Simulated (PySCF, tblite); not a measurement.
# C₅H₈BF₃S: geometry, infrared bands and NMR shifts

What infrared bands and NMR shifts should C₅H₈BF₃S (`CC(C)BSC(F)=C(F)F`) show?

Computed with tblite 0.8.0 and PySCF 2.14.0, with density-fitted response routines of our own, on a single molecule in the gas phase. Atoms count from 0, in the outputs and in this text.

## (1) The molecule as given

18 atoms, charge 0, multiplicity 1; geometry from: force field or distance geometry start.

Bonds of the start (Å): C0–C1 1.52, C1–C2 1.52, C1–B3 1.60, B3–S4 1.89, S4–C5 1.79, C5–F6 1.36, C5–C7 1.34, C7–F8 1.35, C7–F9 1.36, C0–H10 1.12, C0–H11 1.11, C0–H12 1.11, C1–H13 1.11, C2–H14 1.12, C2–H15 1.11, C2–H16 1.12, B3–H17 1.19.

## (2) Relaxing the molecule with GFN2-xTB

What the job is given:

```
{"job": {"kind": "relax", "xc": "GFN2-xTB", "basis": "xTB"}, "charge": 0, "multiplicity": 1}
C     -1.899300    -1.460100    -0.787500
C     -0.742400    -0.486300    -0.596000
C     -1.208500     0.958900    -0.624300
B     -0.000200    -0.784600     0.793000
S      1.819200    -1.285700     0.835400
C      2.368200     0.419200     0.951300
F      2.489600     0.990900     2.179500
C      2.695000     1.128900    -0.132500
F      3.115800     2.406800    -0.016100
F      2.586600     0.569300    -1.369900
H     -2.669400    -1.336600     0.015500
H     -1.549400    -2.511400    -0.782400
H     -2.400100    -1.264400    -1.756500
H     -0.005200    -0.645200    -1.414500
H     -1.701900     1.184400    -1.604000
H     -0.360800     1.658600    -0.498500
H     -1.953100     1.164000     0.184700
H     -0.592800    -0.700400     1.819600
```

The run is started by

```console
$ OMP_NUM_THREADS=1 python probes_run.py task.json out
```

This one command runs all jobs of the session in turn.

Output:

```text
step      E/eV     max force
  0    -908.93661    1.759
  1    -909.09153    1.027
  2    -909.15536    0.582
  3    -909.17647    0.456
  4    -909.19157    0.338
  5    -909.19793    0.226
  6    -909.20288    0.150
  7    -909.20471    0.155
  8    -909.20622    0.134
  9    -909.20772    0.115
 10    -909.20896    0.106
 11    -909.20980    0.080
 12    -909.21051    0.105
 13    -909.21133    0.099
 14    -909.21232    0.103
 15    -909.21344    0.092
 16    -909.21456    0.080
 17    -909.21543    0.077
 18    -909.21591    0.045
 19    -909.21616    0.043
 20    -909.21642    0.049
 21    -909.21687    0.087
 22    -909.21763    0.119
 23    -909.21868    0.120
 24    -909.21986    0.088
 25    -909.22114    0.103
 26    -909.22273    0.117
 27    -909.22479    0.163
 28    -909.22716    0.173
 29    -909.22961    0.130
 30    -909.23225    0.148
 31    -909.23539    0.186
 32    -909.23895    0.171
 33    -909.24212    0.147
 34    -909.24447    0.137
 35    -909.24676    0.150
 36    -909.24991    0.196
 37    -909.25282    0.342
 38    -909.25888    0.275
 39    -909.26817    0.239
 40    -909.27736    0.292
 41    -909.29211    0.413
 42    -909.31574    0.557
 43    -909.35257    0.618
 44    -909.38002    0.471
 45    -909.39753    0.750
 46    -909.41835    0.408
 47    -909.43621    0.337
 48    -909.50210    0.411
 49    -909.53179    0.512
 50    -909.56426    0.499
 51    -909.60117    0.440
 52    -909.63094    0.395
 53    -909.66045    0.451
 54    -909.67979    0.510
 55    -909.70095    0.408
 56    -909.71869    0.286
 57    -909.73279    0.258
 58    -909.74015    0.218
 59    -909.74767    0.184
 60    -909.75274    0.161
 61    -909.75850    0.184
 62    -909.76467    0.239
 63    -909.77109    0.241
 64    -909.77573    0.182
 65    -909.77861    0.114
 66    -909.78080    0.134
 67    -909.78424    0.211
 68    -909.78814    0.173
 69    -909.79168    0.131
 70    -909.79414    0.116
 71    -909.79620    0.147
 72    -909.79863    0.187
 73    -909.80187    0.119
 74    -909.80430    0.144
 75    -909.80613    0.129
 76    -909.80797    0.109
 77    -909.80999    0.107
 78    -909.81217    0.095
 79    -909.81408    0.093
 80    -909.81572    0.091
 81    -909.81698    0.092
 82    -909.81796    0.084
 83    -909.81870    0.072
 84    -909.81939    0.090
 85    -909.81998    0.050
 86    -909.82036    0.044
 87    -909.82059    0.038
 88    -909.82081    0.059
 89    -909.82114    0.054
 90    -909.82174    0.075
 91    -909.82258    0.070
 92    -909.82334    0.064
 93    -909.82392    0.049
 94    -909.82439    0.040
 95    -909.82478    0.041
 96    -909.82506    0.036
 97    -909.82524    0.026
 98    -909.82537    0.024
 99    -909.82553    0.036
100    -909.82575    0.047
101    -909.82601    0.044
102    -909.82627    0.044
103    -909.82652    0.038
104    -909.82677    0.043
105    -909.82704    0.046
106    -909.82731    0.042
107    -909.82752    0.034
108    -909.82771    0.033
109    -909.82785    0.031
110    -909.82796    0.024
111    -909.82802    0.018
112    -909.82808    0.019
113    -909.82816    0.029
114    -909.82828    0.037
115    -909.82845    0.034
116    -909.82863    0.041
117    -909.82880    0.043
118    -909.82901    0.037
119    -909.82929    0.047
120    -909.82964    0.043
121    -909.82995    0.035
122    -909.83017    0.037
123    -909.83033    0.034
124    -909.83051    0.032
125    -909.83068    0.032
126    -909.83080    0.025
127    -909.83088    0.019
128    -909.83095    0.018
129    -909.83103    0.026
130    -909.83113    0.024
131    -909.83124    0.025
132    -909.83133    0.026
133    -909.83142    0.029
134    -909.83156    0.031
135    -909.83180    0.031
136    -909.83216    0.041
137    -909.83268    0.051
138    -909.83343    0.065
139    -909.83441    0.074
140    -909.83461    0.177
141    -909.82520    0.352
142    -909.83584    0.041
143    -909.83616    0.084
144    -909.83642    0.033
145    -909.83667    0.028
146    -909.83675    0.025
147    -909.83683    0.017
148    -909.83690    0.016
149    -909.83694    0.013
150    -909.83700    0.015
151    -909.83710    0.033
152    -909.83721    0.044
153    -909.83734    0.057
154    -909.83751    0.040
155    -909.83654    0.108
156    -909.83780    0.029
157    -909.83802    0.028
158    -909.83485    0.256
159    -909.83837    0.029
160    -909.83861    0.031
161    -909.83647    0.210
162    -909.83908    0.030
163    -909.83939    0.033
164    -909.83594    0.239
165    -909.83977    0.031
166    -909.84003    0.032
167    -909.83839    0.183
168    -909.84048    0.030
169    -909.84071    0.033
170    -909.84081    0.078
171    -909.84121    0.034
172    -909.84136    0.032
173    -909.84171    0.042
174    -909.84182    0.030
175    -909.84184    0.013
176    -909.84186    0.011
177    -909.84187    0.006
```

Step by step: (not every step is listed)

| step | energy from step 0 (eV) | largest force (eV/Å) |
| --- | --- | --- |
| 0 | 0.0000 | 1.7588 |
| 1 | -0.1549 | 1.0267 |
| 2 | -0.2188 | 0.5818 |
| 3 | -0.2399 | 0.4560 |
| 4 | -0.2550 | 0.3385 |
| 5 | -0.2613 | 0.2262 |
| 6 | -0.2663 | 0.1500 |
| 7 | -0.2681 | 0.1548 |
| 8 | -0.2696 | 0.1340 |
| 24 | -0.2833 | 0.0882 |
| 40 | -0.3408 | 0.2922 |
| 56 | -0.7821 | 0.2858 |
| 72 | -0.8620 | 0.1869 |
| 88 | -0.8842 | 0.0591 |
| 104 | -0.8902 | 0.0433 |
| 120 | -0.8930 | 0.0430 |
| 136 | -0.8956 | 0.0409 |
| 152 | -0.9006 | 0.0436 |
| 168 | -0.9039 | 0.0300 |
| 172 | -0.9048 | 0.0323 |
| 173 | -0.9051 | 0.0417 |
| 174 | -0.9052 | 0.0305 |
| 175 | -0.9052 | 0.0130 |
| 176 | -0.9053 | 0.0110 |
| 177 | -0.9053 | 0.0061 |

Distances of close pairs at the start and the end, largest changes first:

| bond | before (Å) | after (Å) | change (Å) |
| --- | --- | --- | --- |
| B3–S4 | 1.888 | 1.770 | -0.118 |
| C7–F9 | 1.362 | 1.323 | -0.039 |
| C0–H10 | 1.119 | 1.087 | -0.032 |
| C2–H14 | 1.120 | 1.088 | -0.032 |
| C2–H16 | 1.118 | 1.087 | -0.031 |
| C7–F8 | 1.350 | 1.325 | -0.025 |
| B3–H17 | 1.188 | 1.167 | -0.021 |
| C0–H12 | 1.108 | 1.088 | -0.020 |

The final coordinates are the input of the step that follows.

## (3) Harmonic vibrations with GFN2-xTB

What the job is given:

```
{"job": {"kind": "ir", "xc": "GFN2-xTB", "basis": "xTB"}, "charge": 0, "multiplicity": 1}
C     -1.398317    -1.120802    -1.165202
C     -0.766896    -0.063089    -0.246592
C     -1.840529     0.957146     0.170367
B     -0.142562    -0.746070     1.039504
S      1.535195    -0.545297     1.564879
C      2.204275     0.610516     0.393305
F      1.778207     1.878666     0.495123
C      3.127187     0.300398    -0.511107
F      3.683732     1.147523    -1.364535
F      3.590029    -0.925816    -0.691696
H     -2.173951    -1.670053    -0.637606
H     -0.648876    -1.830745    -1.508453
H     -1.843571    -0.643274    -2.035594
H     -0.024931     0.479309    -0.844256
H     -2.289129     1.407443    -0.712547
H     -1.405834     1.749233     0.775927
H     -2.623935     0.471484     0.747111
H     -0.768852    -1.450254     1.728199
```

Output:

```text
mode    cm-1     km/mol
  1     -27.1      0.02
  2      24.0      0.19
  3      67.0      0.09
  4      77.8      0.56
  5     149.2      0.78
  6     156.0      2.90
  7     206.1      0.06
  8     215.0      0.60
  9     261.7      2.36
 10     283.6      1.97
 11     310.3      0.01
 12     335.9      0.57
 13     390.3     11.61
 14     419.8     11.82
 15     439.1     11.11
 16     458.0      2.85
 17     470.0      2.60
 18     643.3      1.40
 19     700.7     90.19
 20     756.9     20.99
 21     872.8     16.97
 22     938.6      9.18
 23     947.9      2.31
 24     975.6    172.02
 25     990.0      0.41
 26    1055.9    120.91
 27    1101.0      6.73
 28    1108.6     15.02
 29    1119.7    177.10
 30    1175.0      7.41
 31    1208.8    224.28
 32    1298.0      3.20
 33    1321.7      4.25
 34    1403.2      2.24
 35    1418.0      0.28
 36    1495.9      0.49
 37    1496.2      3.12
 38    1504.3      5.07
 39    1507.4      4.30
 40    1741.0    123.56
 41    2681.9     63.43
 42    2924.8     40.94
 43    3022.7      3.49
 44    3026.8     67.57
 45    3031.3     24.91
 46    3034.6     18.81
 47    3040.0     23.32
 48    3043.8     47.36
```

The strongest bands and the atoms that carry them (share of the mass-weighted mode):

| cm⁻¹ | km/mol | atoms |
| --- | --- | --- |
| 701 | 90.2 | H17 65 %, B3 32 % |
| 976 | 172.0 | C5 51 %, F8 23 %, F9 11 % |
| 1056 | 120.9 | B3 41 %, H17 35 % |
| 1120 | 177.1 | C5 55 %, F6 25 %, C7 11 % |
| 1209 | 224.3 | C7 70 %, F9 17 %, F8 11 % |
| 1741 | 123.6 | C7 55 %, C5 41 % |
| 2682 | 63.4 | H17 92 % |
| 3027 | 67.6 | H14 55 %, H12 31 % |

## (4) Nuclear shieldings: PBE0/pcSseg-1

Settings changed since step 3:

```diff
@@ -1,2 +1,2 @@
-{"job": {"kind": "ir", "xc": "GFN2-xTB", "basis": "xTB"}, "charge": 0, "multiplicity": 1}
+{"job": {"kind": "nmr", "xc": "PBE0", "basis": "pcSseg-1"}, "charge": 0, "multiplicity": 1}
 C     -1.398317    -1.120802    -1.165202
```

Level: GIAO PBE0/pcSseg-1 NMR shielding, non-relativistic, gas phase.

Output:

```text
coarse grid: 16360 points
cycle   1  E = -916.9284251607  dE =  1.365e+00  |g| = 8.045e-01  |ddm| = 3.815e+00
cycle   2  E = -916.7816424991  dE =  1.468e-01  |g| = 1.236e+00  |ddm| = 1.381e+00
cycle   3  E = -917.0511377397  dE = -2.695e-01  |g| = 9.248e-02  |ddm| = 8.751e-01
cycle   4  E = -917.0522980407  dE = -1.160e-03  |g| = 4.894e-02  |ddm| = 9.827e-02
cycle   5  E = -917.0527604311  dE = -4.624e-04  |g| = 8.597e-03  |ddm| = 4.054e-02
cycle   6  E = -917.0527707252  dE = -1.029e-05  |g| = 3.563e-03  |ddm| = 7.572e-03
cycle   7  E = -917.0527727992  dE = -2.074e-06  |g| = 4.921e-04  |ddm| = 2.582e-03
final grid: 156784 points
cycle   8  E = -917.1317138907  dE = -5.630e-05  |g| = 1.021e-02  |ddm| = 3.387e-02
cycle   9  E = -917.1316953231  dE =  1.857e-05  |g| = 1.374e-02  |ddm| = 2.048e-02
cycle  10  E = -917.1317390900  dE = -4.377e-05  |g| = 9.620e-04  |ddm| = 1.218e-02
cycle  11  E = -917.1317392329  dE = -1.429e-07  |g| = 3.422e-04  |ddm| = 9.078e-04
cycle  12  E = -917.1317392538  dE = -2.085e-08  |g| = 1.056e-04  |ddm| = 3.312e-04
cycle  13  E = -917.1317392562  dE = -2.481e-09  |g| = 4.045e-05  |ddm| = 1.255e-04
cycle  14  E = -917.1317392566  dE = -3.884e-10  |g| = 7.606e-06  |ddm| = 3.938e-05
converged SCF energy = -917.1317392566

GIAO shielding tensors (ppm)
atom      isotropic    diamagn.    paramagn.     s11        s22        s33       span
  0 C      166.015     247.625     -81.610    154.997    157.073    185.975     30.978
  1 C      157.162     249.074     -91.912    146.450    159.155    165.883     19.433
  2 C      166.884     247.625     -80.741    153.401    160.312    186.939     33.538
  3 B       28.454     195.506    -167.053    -41.132     10.204    116.289    157.421
  4 S      361.149    1057.770    -696.621    193.119    426.183    464.146    271.027
  5 C       51.988     255.721    -203.733     12.735     69.598     73.629     60.894
  6 F      331.978     475.690    -143.712    274.220    347.783    373.930     99.711
  7 C       18.763     252.373    -233.610    -49.319     47.288     58.319    107.638
  8 F      264.730     470.269    -205.539    221.836    285.876    286.480     64.644
  9 F      279.913     473.344    -193.431    247.846    288.720    303.173     55.328
 10 H       30.704      30.377       0.327     26.919     28.381     36.811      9.893
 11 H       30.671      31.013      -0.342     25.522     29.321     37.170     11.648
 12 H       30.551      30.529       0.022     26.692     28.023     36.939     10.248
 13 H       29.722      35.598      -5.877     26.008     27.298     35.859      9.852
 14 H       30.476      30.499      -0.024     26.888     27.722     36.818      9.930
 15 H       30.593      30.861      -0.268     25.101     29.816     36.863     11.762
 16 H       30.749      30.361       0.388     26.849     28.492     36.906     10.057
 17 H       24.857      30.626      -5.769     20.903     26.408     27.259      6.355
```

Wall time 1.7 min (1 thread of Intel Xeon at 2.50GHz, shared host); peak memory 0.96 GiB.

Shifts follow as δ = σ(reference) − σ, with reference shieldings (ppm) from runs at the same level and on the same kind of geometry: 1H TMS 31.72, 13C TMS 186.9, 19F CFCl3 170.9, 11B BF3·OEt2 100.1, 33S CS2 504. The references are single molecules in the gas phase, so shifts against H2O, NH3, PH3, H3PO4 or CFCl3 are not on the usual liquid scales and can be off by tens of ppm. Atoms listed in one row are averaged.

| atoms | environment | σ (ppm) | δ (ppm) | δ scaled to CDCl3 |
| --- | --- | --- | --- | --- |
| C7 | fully substituted alkene carbon | 18.8 | 168.2 | 162.2 |
| C5 | fully substituted alkene carbon | 52.0 | 134.9 | 125.4 |
| C1 | sp3 CH bonded to B | 157.2 | 29.8 | 27.1 |
| C0, C2 | methyl carbon | 166.4 | 20.5 | 18.1 |
| H17 | hydrogen on a boron bonded to C, S | 24.86 | 6.86 | – |
| H13 | hydrogen on an sp3 CH bonded to B | 29.72 | 2.00 | 1.99 |
| H10, H11, H12, H14, H15, H16 | hydrogen on a methyl carbon | 30.62 | 1.09 | 1.14 |
| B3 | boron bonded to C, S, H | 28.5 | 71.6 | – |
| S4 | sulfur bonded to C, B | 361 | 143 | – |
| F8 | vinylic fluorine | 264.7 | -93.8 | – |
| F9 | vinylic fluorine | 279.9 | -109.0 | – |
| F6 | vinylic fluorine | 332.0 | -161.0 | – |

The scaled column applies a straight-line fit of computed shieldings to shifts measured in CDCl3, with any fitted terms for Cl, Br or S neighbours, and one for carbons that bear F (root-mean-square error 0.16 ppm for H, 1.9 ppm for C).

Charges from the same density, by scheme (e):

| atoms | Mulliken | IAO | Hirshfeld | ESP fit |
| --- | --- | --- | --- | --- |
| C0, C2 | -0.23 | -0.40 | -0.11 | -0.52 |
| C1 | -0.53 | -0.23 | -0.09 | 0.28 |
| B3 | 0.25 | -0.02 | 0.11 | 0.17 |
| S4 | -0.02 | 0.20 | 0.02 | -0.15 |
| C5 | -0.02 | 0.06 | 0.02 | 0.03 |
| F6 | -0.25 | -0.25 | -0.07 | -0.13 |
| C7 | 0.58 | 0.51 | 0.15 | 0.38 |
| F8 | -0.23 | -0.23 | -0.06 | -0.14 |
| F9 | -0.23 | -0.23 | -0.06 | -0.15 |

Mayer bond orders: C0–C1 1.03, C1–C2 1.03, C1–B3 0.98, B3–S4 1.21, S4–C5 1.03, C5–F6 0.93, C5–C7 1.69, C7–F8 1.03, C7–F9 1.03.

## (5) Outcome

| quantity | value |
| --- | --- |
| strongest single infrared mode (GFN2-xTB) | 1209 cm⁻¹, 224 km/mol |
| zero-point energy (GFN2-xTB) | 78.4 kcal/mol |
| 13C shifts against TMS (PBE0/pcSseg-1, means over atoms taken as alike) | 168.2, 134.9, 29.8, 20.5 ppm |
| 1H shifts against TMS (PBE0/pcSseg-1, means over atoms taken as alike) | 6.86, 2.00, 1.09 ppm |
| 11B shifts against BF3·OEt2 (PBE0/pcSseg-1) | 71.6 ppm |
| 33S shifts against CS2 (PBE0/pcSseg-1) | 143 ppm |
| 19F shifts against CFCl3 (PBE0/pcSseg-1) | -93.8, -109.0, -161.0 ppm |

In words: Relaxing lowered the energy by 0.905 eV in 177 steps; the close pair that moved most is B3–S4, from 1.888 to 1.770 Å. The lowest mode is imaginary (27i cm⁻¹), so the xTB geometry is not a minimum. The strongest single mode, at 1209 cm⁻¹, moves mainly C7. Unscaled tight-binding wavenumbers are off by several per cent, some by more. Its intensities can rank the bands wrongly. At PBE0/pcSseg-1: Shielding is most anisotropic at S4 (span 271 ppm, paramagnetic term -697 ppm).
